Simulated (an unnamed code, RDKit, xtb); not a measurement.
# Si2NH7O2: ranking a sample of isomers

A sample of isomers of Si2NH7O2 is drawn. Aim: find which of them has the lowest free energy at 298.15 K, then its properties. The sample is small against all isomers, and the most stable one of this formula need not be in it.

The funnel: GFN2-xTB relaxations, single points with a density functional, relaxations at PBE-D3(BJ)/def2-SVP, harmonic vibrations (at GFN2-xTB), and a last energy at a higher level. All values are calculated.

### Step 1. Candidates

Isomers were taken from a list of plausible structures; this is a sample, not all of them. That gives 3 candidates.

| label | SMILES | spin |
| --- | --- | --- |
| c228 | O[SiH](O)N[SiH3] | singlet |
| c293 | O[SiH2]N(O)[SiH3] | singlet |
| c617 | O[SiH2]N[SiH2]O | singlet |

Candidates are built by distance geometry, with a force field where one applies, in up to four conformers (letters a to d).

### Step 2. Cheap relaxation of all starts

All 10 starts are relaxed the same way. One of them, c293c (taken from a list of positional isomers, embedded by distance geometry and MMFF94), in full:

File start.xyz:

```xyz
12
c293c
N      0.409142    -0.746518    -0.187763
O      0.357544     0.330829     2.198504
O      1.093149    -0.621687    -1.480971
Si     0.295167     0.744155     0.614235
Si    -1.204285    -1.367416    -0.385749
H      0.974857    -0.380592     2.412438
H      1.500477     1.501521     0.298799
H     -0.917927     1.530845     0.267576
H      1.836809    -1.244424    -1.383467
H     -1.023955    -2.657523    -1.125798
H     -1.823897    -1.637852     0.859137
H     -1.996259    -0.425196    -1.279294
```

Command:

```sh
$ xtb start.xyz --gfn 2 --opt
```

Standard output (excerpt; [...] marks lines left out):

```text
* xtb version 6.7.1
[...]
          :  # basis functions                  39          :
[...]
          :  # electrons                        32          :
[...]
          :  Hamiltonian                  GFN2-xTB          :
[...]
          :  net charge                          0          :
          :  unpaired electrons                  0          :
[...]
   *** convergence criteria satisfied after 12 iterations ***
[...]
   *** GEOMETRY OPTIMIZATION CONVERGED AFTER 24 ITERATIONS ***
[...]
   *** convergence criteria satisfied after 3 iterations ***
[...]
         ::                     SUMMARY                     ::
         :::::::::::::::::::::::::::::::::::::::::::::::::::::
         :: total energy             -18.128764627438 Eh    ::
         :: gradient norm              0.000841139302 Eh/a0 ::
         :: HOMO-LUMO gap              5.056578629822 eV    ::
         ::.................................................::
         :: SCC energy               -18.253093893421 Eh    ::
         :: -> isotropic ES            0.077816948937 Eh    ::
         :: -> anisotropic ES         -0.003120685414 Eh    ::
         :: -> anisotropic XC          0.003205203992 Eh    ::
         :: -> dispersion             -0.008078552616 Eh    ::
         :: repulsion energy           0.124329265982 Eh    ::
         :: add. restraining           0.000000000000 Eh    ::
         :: total charge               0.000000000000 e     ::
         :::::::::::::::::::::::::::::::::::::::::::::::::::::
[...]
        16        2.0000           -0.3705979             -10.0845 (HOMO)
        17                         -0.1847720              -5.0279 (LUMO)
[...]
     #   Z          covCN         q      C6AA      α(0)
     1   7 N        2.544    -0.300    27.756     7.824
     2   8 O        1.576    -0.487    22.658     6.423
     3   8 O        1.762    -0.393    20.678     6.140
     4  14 Si       3.500     0.549    99.353    19.288
     5  14 Si       3.653     0.492    97.686    18.948
     6   1 H        0.810     0.303     0.711     1.324
     7   1 H        0.918    -0.090     5.241     3.580
     8   1 H        0.921    -0.070     4.626     3.364
     9   1 H        0.805     0.295     0.736     1.348
    10   1 H        0.917    -0.100     5.552     3.685
    11   1 H        0.919    -0.112     5.990     3.828
    12   1 H        0.919    -0.088     5.162     3.554
[...]
     #   Z sym  total        # sym  WBO       # sym  WBO       # sym  WBO
 ---------------------------------------------------------------------------
     1   7 N    3.192 --     5 Si   1.010     3 O    1.005     4 Si   0.987
     2   8 O    2.160 --     4 Si   1.166     6 H    0.889
     3   8 O    1.962 --     1 N    1.005     9 H    0.906
     4  14 Si   3.951 --     2 O    1.166     1 N    0.987     8 H    0.882
                             7 H    0.878
     5  14 Si   3.724 --     1 N    1.010    12 H    0.891    10 H    0.890
                            11 H    0.889
     6   1 H    0.908 --     2 O    0.889
     7   1 H    0.992 --     4 Si   0.878
     8   1 H    0.995 --     4 Si   0.882
     9   1 H    0.913 --     3 O    0.906
    10   1 H    0.990 --     5 Si   0.890
    11   1 H    0.988 --     5 Si   0.889
[...]
molecular dipole:
                 x           y           z       tot (Debye)
 q only:        0.287      -0.572       0.318
   full:        0.399      -0.723       0.275       2.212
molecular quadrupole (traceless):
[...]
          | TOTAL ENERGY              -18.128764627438 Eh   |
          | GRADIENT NORM               0.000841139302 Eh/α |
          | HOMO-LUMO GAP               5.056578629822 eV   |
           -------------------------------------------------
[...]
```

### Step 3. Distinct minima at GFN2-xTB

10 of the 10 relaxations converged. 10 distinct structures remain:

| label | start | SMILES after | spin | energy (kcal/mol) |
| --- | --- | --- | --- | --- |
| c617d | drawn | O[SiH2]N[SiH2]O | singlet | 0.0 |
| c617c | drawn | O[SiH2]N[SiH2]O | singlet | 1.4 |
| c617b | drawn | O[SiH2]N[SiH2]O | singlet | 1.6 |
| c617a | drawn | O[SiH2]N[SiH2]O | singlet | 2.4 |
| c228b | drawn | O[SiH](O)N[SiH3] | singlet | 4.0 |
| c228a | drawn | O[SiH](O)N[SiH3] | singlet | 4.7 |
| c293c | drawn | O[SiH2]N(O)[SiH3] | singlet | 68.2 |
| c293b | drawn | O[SiH2]N(O)[SiH3] | singlet | 68.2 |
| c293d | drawn | O[SiH2]N(O)[SiH3] | singlet | 68.3 |
| c293a | drawn | O[SiH2]N(O)[SiH3] | singlet | 68.6 |

### Step 4. Screening with a density functional

A choice of the minima (the low ones first, few conformers of a pattern, up to a cap) and the lowest that fell apart get a single point at r2SCAN-D4/def2-SVP on the tight-binding geometry, and one at HF/STO-3G for comparison. The lowest singlets are also tried as triplets at the same geometry (label ending in t). Within 40 kcal/mol but not screened, among others: c617b, c617a. The first, c617d:

File input.yaml:

```yaml
crystal:
  periodic: [false, false, false]
  atoms:
    - {symbol: N, position_ang: [-0.534702, 0.215907, -0.125241]}
    - {symbol: O, position_ang: [0.948944, -0.443902, 2.071654]}
    - {symbol: O, position_ang: [-0.699312, -2.391100, 0.668001]}
    - {symbol: Si, position_ang: [0.197033, 0.798399, 1.327895]}
    - {symbol: Si, position_ang: [-1.256553, -1.338963, -0.429208]}
    - {symbol: H, position_ang: [1.654478, -0.903411, 1.622576]}
    - {symbol: H, position_ang: [-0.744394, 1.181681, 2.374043]}
    - {symbol: H, position_ang: [1.131757, 1.847864, 0.925025]}
    - {symbol: H, position_ang: [-0.782391, 0.925011, -0.792707]}
    - {symbol: H, position_ang: [-2.715351, -1.237290, -0.337740]}
    - {symbol: H, position_ang: [-0.783724, -1.821737, -1.723534]}
    - {symbol: H, position_ang: [-0.369941, -2.042219, 1.496354]}
basis:
  gaussian:
    orbitals: def2-SVP
hamiltonian:
  xc: r2scan
  dispersion: d4
scf:
  lower_state_search: "off"
output:
  orbitals: {seedname: orbitals}
```

Command:

```sh
$ dft run input.yaml --threads 2 --pin off --max-ram 5220MiB --events-out events.jsonl --progress --plain --runs-dir runs
```

Standard output (excerpt; [...] marks lines left out):

```text
Warning: RAYON_NUM_THREADS=2 ignored (pool sized by the plan → 2); use --threads N
Functional definition: r2SCAN
  name "r2SCAN"
[...]
1256 factors; their error is unknown
[...]
mean field -21443.07150735 eV, -788.0183432592 hartree, gradient 1.5e-6 eV, S^2 0.000000; 0 other end points of the search recorded, 0 dependent functions left out
reference -21443.07151855 eV, -788.0183436708 hartree; 29, 29 occupied and 84, 84 virtual orbitals, 1256 factors
Total energy: -21443.14102882 eV, -788.0208981262 hartree
Checks for a lower state left out: stability, starts, cluster_reference, orbital_swaps, neighbouring_geometries, increment
```

Wall time 1.9 s (2 threads of Intel Xeon at 2.70GHz, shared host).

Relative energies in kcal/mol, each column from its lowest structure that stays in one piece:

| label | SMILES | spin | GFN2-xTB | HF/STO-3G | r2SCAN-D4/def2-SVP |
| --- | --- | --- | --- | --- | --- |
| c228b | O[SiH](O)N[SiH3] | singlet | 4.0 | 0.0 | 0.0 |
| c228a | O[SiH](O)N[SiH3] | singlet | 4.7 | 0.4 | 1.1 |
| c617d | O[SiH2]N[SiH2]O | singlet | 0.0 | 5.4 | 3.9 |
| c617c | O[SiH2]N[SiH2]O | singlet | 1.4 | 7.0 | 6.2 |
| c228bt | O[SiH](O)N[SiH3] | triplet | – | – | 144.9 |
| c617dt | O[SiH2]N[SiH2]O | triplet | – | – | 149.8 |

### Step 5. Third filter: density-functional geometries

3 candidates are relaxed at PBE-D3(BJ)/def2-SVP (chosen among the lowest in one piece, one conformer a pattern, with other spins of them). The first, c228b:

File input.yaml:

```yaml
crystal:
  periodic: [false, false, false]
  atoms:
    - {symbol: N, position_ang: [-1.065906, -0.892738, 0.966757]}
    - {symbol: O, position_ang: [1.252952, 0.588323, 1.045781]}
    - {symbol: O, position_ang: [-0.840722, 1.736017, 0.044305]}
    - {symbol: Si, position_ang: [-0.365928, 0.678714, 1.178337]}
    - {symbol: Si, position_ang: [-0.530973, -2.182169, -0.052050]}
    - {symbol: H, position_ang: [1.712467, -0.097440, 1.518894]}
    - {symbol: H, position_ang: [-0.794024, 1.167152, 2.481362]}
    - {symbol: H, position_ang: [-0.171582, 2.194695, -0.456671]}
    - {symbol: H, position_ang: [-2.040952, -0.929197, 1.211669]}
    - {symbol: H, position_ang: [-0.636945, -1.894002, -1.488113]}
    - {symbol: H, position_ang: [0.873785, -2.437366, 0.284049]}
    - {symbol: H, position_ang: [-1.375863, -3.324491, 0.302279]}
basis:
  gaussian:
    orbitals: def2-SVP
hamiltonian:
  xc: {name: PBE}
  dispersion: d3bj
scf:
  lower_state_search: off
relax:
  f_tol: 0.006
```

Command:

```sh
$ dft run input.yaml --threads 2 --pin off --max-ram 5220MiB --events-out events.jsonl --progress --plain --runs-dir runs
```

Standard output (excerpt; [...] marks lines left out):

```text
Warning: RAYON_NUM_THREADS=2 ignored (pool sized by the plan → 2); use --threads N
[...]
Functional definition: PBE
  name "PBE"
[...]
1256 factors; their error is unknown
[...]
mean field -21432.69247168 eV, -787.6369207334 hartree, gradient 2.7e-6 eV, S^2 0.000000; 0 other end points of the search recorded, 0 dependent functions left out
[...]
reference -21432.69251070 eV, -787.6369221673 hartree; 29, 29 occupied and 84, 84 virtual orbitals, 1256 factors
relax step   1: F+E_penalty+E_count = -21432.96092017 eV  Δ(F+E_penalty+E_count) = +0.000e0 eV  max|allowed force component| = 1.126e0 eV/Å  Δτ_max = 0.0000 Å  (19 SCF iters, accepted)
[...]
relax step   6: F+E_penalty+E_count = -21433.19260821 eV  Δ(F+E_penalty+E_count) = -1.037e-2 eV  max|allowed force component| = 2.490e-1 eV/Å  Δτ_max = 0.0609 Å  (19 SCF iters, accepted)
[...]
Atom 3 at    -0.337354     0.736567     1.215041 Å, force     0.001269     0.000100     0.000300 eV/Å
Atom 4 at    -0.439057    -2.126109     0.024526 Å, force     0.000996     0.000691     0.000601 eV/Å
Atom 5 at     1.709201    -0.264874     1.317400 Å, force     0.000127     0.000070    -0.000164 eV/Å
Atom 6 at    -0.568019     1.172625     2.625124 Å, force     0.000203     0.000231     0.000381 eV/Å
Atom 7 at    -0.774484     1.918455    -0.656238 Å, force    -0.000242     0.000091     0.000106 eV/Å
Atom 8 at    -2.127075    -0.876488     1.176465 Å, force     0.000859    -0.000216    -0.000274 eV/Å
Atom 9 at    -0.051388    -1.800538    -1.393575 Å, force    -0.000068     0.000166     0.000001 eV/Å
Atom 10 at     0.800037    -2.637688     0.717796 Å, force     0.000113    -0.000200    -0.000085 eV/Å
Atom 11 at    -1.462058    -3.228328     0.004661 Å, force    -0.000342    -0.000778    -0.000654 eV/Å
Dipole moment:    -0.124036    -0.285460     0.007532 e Å
Checks for a lower state left out: stability, starts, cluster_reference, orbital_swaps, neighbouring_geometries, increment
```

It took 45 s on 2 threads of Intel Xeon at 2.70GHz, shared host.

Energy change by step (eV): 0.0000, -0.1656, -0.2006, -0.2061, -0.2213, -0.2317, -0.2465, -0.2524, -0.2455, -0.2559, -0.2584, -0.2596, -0.2565, -0.2608, -0.2614, -0.2618, -0.2619, -0.2621, -0.2622, -0.2622, -0.2622, -0.2622, -0.2622.

After the run. Bond lengths: N1–Si4 1.744 Å, O2–Si4 1.680 Å, O3–Si4 1.667 Å, N1–Si5 1.757 Å, O2–H6 0.973 Å, Si4–H7 1.494 Å, O3–H8 0.974 Å, N1–H9 1.024 Å, Si5–H10 1.506 Å, Si5–H11 1.509 Å, Si5–H12 1.504 Å. Some angles: N1–Si4–O2 104.6°, N1–Si4–O3 115.1°, O2–Si4–O3 107.5°, Si4–N1–Si5 124.8°, N1–Si4–H7 111.2°, O2–Si4–H7 114.9°, O3–Si4–H7 103.8°, Si4–N1–H9 118.7°, Si5–N1–H9 116.5°, Si4–O2–H6 115.9°.

### Step 6. The relaxed candidates

| label | spin | r2SCAN-D4/def2-SVP (kcal/mol) | PBE-D3(BJ)/def2-SVP, relaxed (kcal/mol) | time | note |
| --- | --- | --- | --- | --- | --- |
| c228b | singlet | 0.0 | 0.0 | 45 s |  |
| c617d | singlet | 3.9 | 1.1 | 30 s |  |
| c228bt | triplet | 144.9 | 88.5 | 2.6 min | fell apart (O[SiH](O)N[SiH2].[H]) |

c228b: Bond lengths: N1–Si4 1.744 Å, O2–Si4 1.680 Å, O3–Si4 1.667 Å, N1–Si5 1.757 Å, O2–H6 0.973 Å, Si4–H7 1.494 Å, O3–H8 0.974 Å, N1–H9 1.024 Å, Si5–H10 1.506 Å, Si5–H11 1.509 Å, Si5–H12 1.504 Å. Some angles: N1–Si4–O2 104.6°, N1–Si4–O3 115.1°, O2–Si4–O3 107.5°, Si4–N1–Si5 124.8°, N1–Si4–H7 111.2°, O2–Si4–H7 114.9°, O3–Si4–H7 103.8°, Si4–N1–H9 118.7°, Si5–N1–H9 116.5°, Si4–O2–H6 115.9°.

c617d: Bond lengths: N1–Si4 1.743 Å, O2–Si4 1.707 Å, N1–Si5 1.764 Å, O3–Si5 1.673 Å, O2–H6 0.975 Å, Si4–H7 1.493 Å, Si4–H8 1.504 Å, N1–H9 1.024 Å, Si5–H10 1.501 Å, Si5–H11 1.510 Å, O3–H12 0.985 Å. Some angles: N1–Si4–O2 110.2°, Si4–N1–Si5 121.1°, N1–Si5–O3 106.1°, N1–Si4–H7 113.7°, N1–Si4–H8 107.2°, O2–Si4–H7 102.3°, O2–Si4–H8 111.5°, Si4–N1–H9 117.7°, Si5–N1–H9 119.1°, Si4–O2–H6 113.9°.

c228bt: Bond lengths: N1–Si4 1.759 Å, O2–Si4 1.670 Å, O3–Si4 1.674 Å, N1–Si5 1.762 Å, O2–H6 0.974 Å, Si4–H7 1.487 Å, O3–H8 0.974 Å, N1–H9 1.027 Å, Si5–H10 1.515 Å, Si5–H12 1.514 Å. Some angles: N1–Si4–O2 106.8°, N1–Si4–O3 108.1°, O2–Si4–O3 116.3°, Si4–N1–Si5 128.3°, N1–Si4–H7 116.2°, O2–Si4–H7 105.8°, O3–Si4–H7 104.0°, Si4–N1–H9 115.2°, Si5–N1–H9 114.6°, Si4–O2–H6 116.5°.

(Continued in part 2 of 2.)
